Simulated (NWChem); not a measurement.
System: cyclopentadiene (C5H6); SMILES C1=CCC=C1

```xyz
11

C      0.7341     0.0000    -0.9982
C      1.1839     0.0000     0.2886
C      0.0000     0.0000     1.2154
C     -1.1839     0.0000     0.2886
C     -0.7341     0.0000    -0.9982
H      1.3590     0.0000    -1.9029
H      2.2307     0.0000     0.6209
H      0.0000     0.8851     1.8936
H      0.0000    -0.8851     1.8936
H     -2.2307     0.0000     0.6209
H     -1.3590     0.0000    -1.9029
```
Atoms are numbered in this order, from 1.

Program: NWChem. Coordinates come from a PBE-D3(BJ)/def2-SVP optimisation. Level SCAN/def2-SVP: energy and gradient on several grids; changes count from the extra-fine grid, which is no exact limit either.

| grid | size of the energy change (μHa) | largest change of a gradient component (μHa/bohr) | time, medium = 1 (rough) |
|---|---|---|---|
| xcoarse | 8000 | 8000 | about 1 |
| coarse | 9000 | 1000 | about 1 |
| medium | 7000 | 1000 | about 1 |
| fine | 200 | 900 | about 1 |
| xfine | < 10 | < 30 | 2 |
